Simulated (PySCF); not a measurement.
# TMS (C4H12Si): NMR shifts in gas and solvents, part 2 of 2

PySCF 2.14.0. Atoms count from 0.

## 6. NMR shieldings: HF/pcSseg-1 in acetone

Job settings and geometry (Å):

```
{"job": {"kind": "nmr", "xc": "HF", "basis": "pcSseg-1", "solvent": "acetone", "pop": false}, "charge": 0, "multiplicity": 1}
C     -0.406572    -1.213421    -1.419378
Si    -0.001168    -0.000673    -0.001754
C      0.008130     1.785545    -0.675355
C     -1.319794    -0.154927     1.370252
C      1.716091    -0.415535     0.721562
H     -1.379676    -1.003559    -1.853159
H     -0.418731    -2.241638    -1.070248
H      0.327027    -1.147965    -2.217335
H      0.242457     2.501867     0.106393
H     -0.958122     2.057909    -1.089187
H      0.746490     1.907664    -1.462097
H     -2.312057     0.075313     0.994143
H     -1.350945    -1.160472     1.779082
H     -1.116988     0.525824     2.191677
H      1.746276    -1.426357     1.117085
H      2.493128    -0.336762    -0.032799
H      1.977455     0.259220     1.531210
```

Level: GIAO HF/pcSseg-1 NMR shielding, non-relativistic, IEF-PCM acetone.

What it wrote:

```text
final grid: 121224 points
cycle   1  E = -447.3437522761  dE =  3.439e-01  |g| = 3.427e-01  |ddm| = 3.248e+00
cycle   2  E = -447.3875093991  dE = -4.376e-02  |g| = 8.515e-02  |ddm| = 4.403e-01
cycle   3  E = -447.3909191244  dE = -3.410e-03  |g| = 1.337e-02  |ddm| = 1.593e-01
cycle   4  E = -447.3909791740  dE = -6.005e-05  |g| = 3.095e-03  |ddm| = 1.895e-02
cycle   5  E = -447.3909841102  dE = -4.936e-06  |g| = 7.652e-04  |ddm| = 6.608e-03
cycle   6  E = -447.3909843996  dE = -2.894e-07  |g| = 2.056e-04  |ddm| = 1.362e-03
cycle   7  E = -447.3909844257  dE = -2.602e-08  |g| = 2.520e-05  |ddm| = 5.250e-04
cycle   8  E = -447.3909844261  dE = -4.378e-10  |g| = 5.101e-06  |ddm| = 6.783e-05
converged SCF energy = -447.3909844261

GIAO shielding tensors (ppm)
atom      isotropic    diamagn.    paramagn.     s11        s22        s33       span
  0 C      194.247     255.039     -60.793    192.170    192.242    198.327      6.156
  1 Si     393.136     876.444    -483.308    392.845    393.099    393.464      0.619
  2 C      194.214     255.055     -60.841    192.115    192.206    198.322      6.208
  3 C      194.214     255.040     -60.826    192.130    192.175    198.336      6.205
  4 C      194.214     255.049     -60.835    192.104    192.203    198.336      6.232
  5 H       32.130      32.111       0.020     27.565     29.372     39.454     11.889
  6 H       32.128      32.107       0.021     27.560     29.364     39.459     11.899
  7 H       32.131      32.116       0.015     27.568     29.375     39.450     11.882
  8 H       32.135      32.133       0.002     27.573     29.381     39.452     11.879
  9 H       32.133      32.123       0.010     27.573     29.370     39.455     11.882
 10 H       32.136      32.129       0.007     27.575     29.377     39.456     11.881
 11 H       32.136      32.122       0.014     27.572     29.370     39.465     11.893
 12 H       32.131      32.118       0.013     27.569     29.367     39.458     11.889
 13 H       32.133      32.131       0.002     27.575     29.383     39.442     11.866
 14 H       32.134      32.126       0.008     27.575     29.368     39.458     11.882
 15 H       32.135      32.127       0.009     27.572     29.374     39.460     11.888
 16 H       32.137      32.137      -0.000     27.577     29.383     39.450     11.873
```

Wall time 5.9 s (1 thread, shared host).

In short: δ C0 0.0, Si1 0.0, H5 0.00 ppm (means over like atoms).

## 7. Nuclear shieldings: LDA/pcSseg-1 in acetone

Settings changed since step 6:

```diff
@@ -1,2 +1,2 @@
-{"job": {"kind": "nmr", "xc": "HF", "basis": "pcSseg-1", "solvent": "acetone", "pop": false}, "charge": 0, "multiplicity": 1}
+{"job": {"kind": "nmr", "xc": "LDA", "basis": "pcSseg-1", "solvent": "acetone", "pop": false}, "charge": 0, "multiplicity": 1}
 C     -0.406572    -1.213421    -1.419378
```

Method: GIAO LDA/pcSseg-1 NMR shielding, non-relativistic, IEF-PCM acetone.

What it wrote:

```text
coarse grid: 13408 points
cycle   1  E = -446.2151974355  dE = -1.643e-02  |g| = 8.772e-01  |ddm| = 3.517e+00
cycle   2  E = -445.9530391962  dE =  2.622e-01  |g| = 1.292e+00  |ddm| = 1.821e+00
cycle   3  E = -446.4127964334  dE = -4.598e-01  |g| = 2.892e-02  |ddm| = 1.200e+00
cycle   4  E = -446.4130189338  dE = -2.225e-04  |g| = 1.086e-02  |ddm| = 4.495e-02
cycle   5  E = -446.4130491175  dE = -3.018e-05  |g| = 1.089e-03  |ddm| = 1.478e-02
cycle   6  E = -446.4130494470  dE = -3.294e-07  |g| = 2.435e-04  |ddm| = 1.570e-03
final grid: 121224 points
cycle   7  E = -446.4560821780  dE = -3.215e-05  |g| = 5.595e-03  |ddm| = 2.071e-02
cycle   8  E = -446.4560714377  dE =  1.074e-05  |g| = 8.565e-03  |ddm| = 1.118e-02
cycle   9  E = -446.4560901963  dE = -1.876e-05  |g| = 2.855e-04  |ddm| = 6.818e-03
cycle  10  E = -446.4560902108  dE = -1.448e-08  |g| = 8.864e-05  |ddm| = 3.805e-04
cycle  11  E = -446.4560902127  dE = -1.886e-09  |g| = 2.300e-05  |ddm| = 1.206e-04
cycle  12  E = -446.4560902128  dE = -1.133e-10  |g| = 9.227e-06  |ddm| = 2.573e-05
converged SCF energy = -446.4560902128

GIAO shielding tensors (ppm)
atom      isotropic    diamagn.    paramagn.     s11        s22        s33       span
  0 C      184.324     254.561     -70.237    179.964    180.055    192.952     12.988
  1 Si     314.015     882.088    -568.073    313.668    313.999    314.379      0.711
  2 C      184.281     254.571     -70.290    179.887    180.013    192.941     13.054
  3 C      184.288     254.557     -70.270    179.922    179.979    192.963     13.041
  4 C      184.286     254.567     -70.281    179.882    180.015    192.962     13.080
  5 H       31.240      31.115       0.125     26.960     28.657     38.103     11.143
  6 H       31.238      31.112       0.126     26.955     28.650     38.109     11.154
  7 H       31.240      31.119       0.121     26.962     28.660     38.098     11.136
  8 H       31.245      31.135       0.110     26.968     28.665     38.102     11.134
  9 H       31.242      31.126       0.116     26.969     28.656     38.103     11.134
 10 H       31.246      31.132       0.114     26.970     28.662     38.105     11.135
 11 H       31.244      31.124       0.120     26.965     28.654     38.114     11.149
 12 H       31.242      31.122       0.120     26.964     28.653     38.108     11.143
 13 H       31.242      31.133       0.110     26.970     28.667     38.090     11.120
 14 H       31.244      31.129       0.114     26.970     28.654     38.106     11.136
 15 H       31.244      31.129       0.115     26.966     28.658     38.109     11.143
 16 H       31.246      31.138       0.108     26.971     28.667     38.099     11.128
```

Run time: 7.2 s. Hardware: 1 thread, shared host.

Key values: δ C0 0.0, Si1 0.0, H5 0.00 ppm (means over like atoms).

## 8. NMR shieldings: PBE/pcSseg-1 in acetone

Settings changed since step 7:

```diff
@@ -1,2 +1,2 @@
-{"job": {"kind": "nmr", "xc": "LDA", "basis": "pcSseg-1", "solvent": "acetone", "pop": false}, "charge": 0, "multiplicity": 1}
+{"job": {"kind": "nmr", "xc": "PBE", "basis": "pcSseg-1", "solvent": "acetone", "pop": false}, "charge": 0, "multiplicity": 1}
 C     -0.406572    -1.213421    -1.419378
```

Method: GIAO PBE/pcSseg-1 NMR shielding, non-relativistic, IEF-PCM acetone.

What it wrote:

```text
coarse grid: 13408 points
cycle   1  E = -448.5433604062  dE = -2.433e-02  |g| = 8.376e-01  |ddm| = 3.514e+00
cycle   2  E = -448.3257606124  dE =  2.176e-01  |g| = 1.202e+00  |ddm| = 1.759e+00
cycle   3  E = -448.7259897306  dE = -4.002e-01  |g| = 2.555e-02  |ddm| = 1.138e+00
cycle   4  E = -448.7261335044  dE = -1.438e-04  |g| = 1.398e-02  |ddm| = 4.736e-02
cycle   5  E = -448.7261915936  dE = -5.809e-05  |g| = 7.579e-04  |ddm| = 1.875e-02
cycle   6  E = -448.7261916254  dE = -3.184e-08  |g| = 2.844e-04  |ddm| = 7.276e-04
final grid: 121224 points
cycle   7  E = -448.7659892957  dE = -1.804e-05  |g| = 1.489e-02  |ddm| = 2.891e-02
cycle   8  E = -448.7659200298  dE =  6.927e-05  |g| = 2.212e-02  |ddm| = 2.979e-02
cycle   9  E = -448.7660459085  dE = -1.259e-04  |g| = 5.674e-04  |ddm| = 1.783e-02
cycle  10  E = -448.7660459403  dE = -3.178e-08  |g| = 1.100e-04  |ddm| = 5.299e-04
cycle  11  E = -448.7660459437  dE = -3.338e-09  |g| = 2.768e-05  |ddm| = 1.755e-04
cycle  12  E = -448.7660459438  dE = -1.819e-10  |g| = 1.239e-05  |ddm| = 3.411e-05
converged SCF energy = -448.7660459438

GIAO shielding tensors (ppm)
atom      isotropic    diamagn.    paramagn.     s11        s22        s33       span
  0 C      183.534     253.768     -70.234    179.876    179.963    190.764     10.888
  1 Si     330.303     881.688    -551.384    329.978    330.285    330.647      0.669
  2 C      183.499     253.779     -70.280    179.812    179.926    190.759     10.948
  3 C      183.504     253.765     -70.261    179.843    179.892    190.778     10.935
  4 C      183.504     253.773     -70.269    179.804    179.929    190.777     10.973
  5 H       31.613      31.551       0.062     27.503     29.109     38.227     10.724
  6 H       31.611      31.548       0.063     27.498     29.103     38.232     10.734
  7 H       31.613      31.555       0.058     27.505     29.112     38.223     10.717
  8 H       31.618      31.572       0.046     27.510     29.117     38.226     10.716
  9 H       31.615      31.563       0.053     27.511     29.108     38.227     10.716
 10 H       31.619      31.568       0.051     27.513     29.114     38.229     10.716
 11 H       31.618      31.561       0.057     27.508     29.107     38.237     10.729
 12 H       31.615      31.559       0.056     27.507     29.105     38.232     10.725
 13 H       31.615      31.569       0.046     27.512     29.119     38.215     10.702
 14 H       31.617      31.566       0.051     27.513     29.107     38.230     10.717
 15 H       31.618      31.565       0.052     27.509     29.110     38.233     10.724
 16 H       31.619      31.575       0.044     27.514     29.120     38.224     10.710
```

Run time: 10 s. Hardware: 1 thread, shared host.

Key values: δ C0 0.0, Si1 0.0, H5 0.00 ppm (means over like atoms).

## 9. Run by run: NMR shifts

Isotropic shieldings (ppm), means over like atoms, with basis size and wall time:

```tsv
run	C0	H5	Si1	functions	time
HCTH407/pcSseg-1	183.6	31.67	343.4	152	15 s
wB97X/pcSseg-1	189.6	31.81	357.1	152	14 s
X3LYP/pcSseg-1	182.2	31.81	335.3	152	10 s
PW91/pcSseg-1	181.5	31.65	327.9	152	15 s
HF/pcSseg-1 in acetone	194.2	32.13	393.1	152	5.9 s
LDA/pcSseg-1 in acetone	184.3	31.24	314.0	152	7.2 s
PBE/pcSseg-1 in acetone	183.5	31.62	330.3	152	10 s
```

## 10. Results

What follows sums up all 2 parts.

```
                                                                     quantity                             value
shieldings of C, H, Si (HCTH407/pcSseg-1, a mean where the table joins atoms)  C0 183.6, H5 31.7, Si1 343.4 ppm
                                                range of the shielding of Si1                314.0 to 393.1 ppm
```

**Reading.** Across the 7 runs the shielding of Si1 moves most, between 314.0 (LDA/pcSseg-1 in acetone) and 393.1 ppm (HF/pcSseg-1 in acetone).
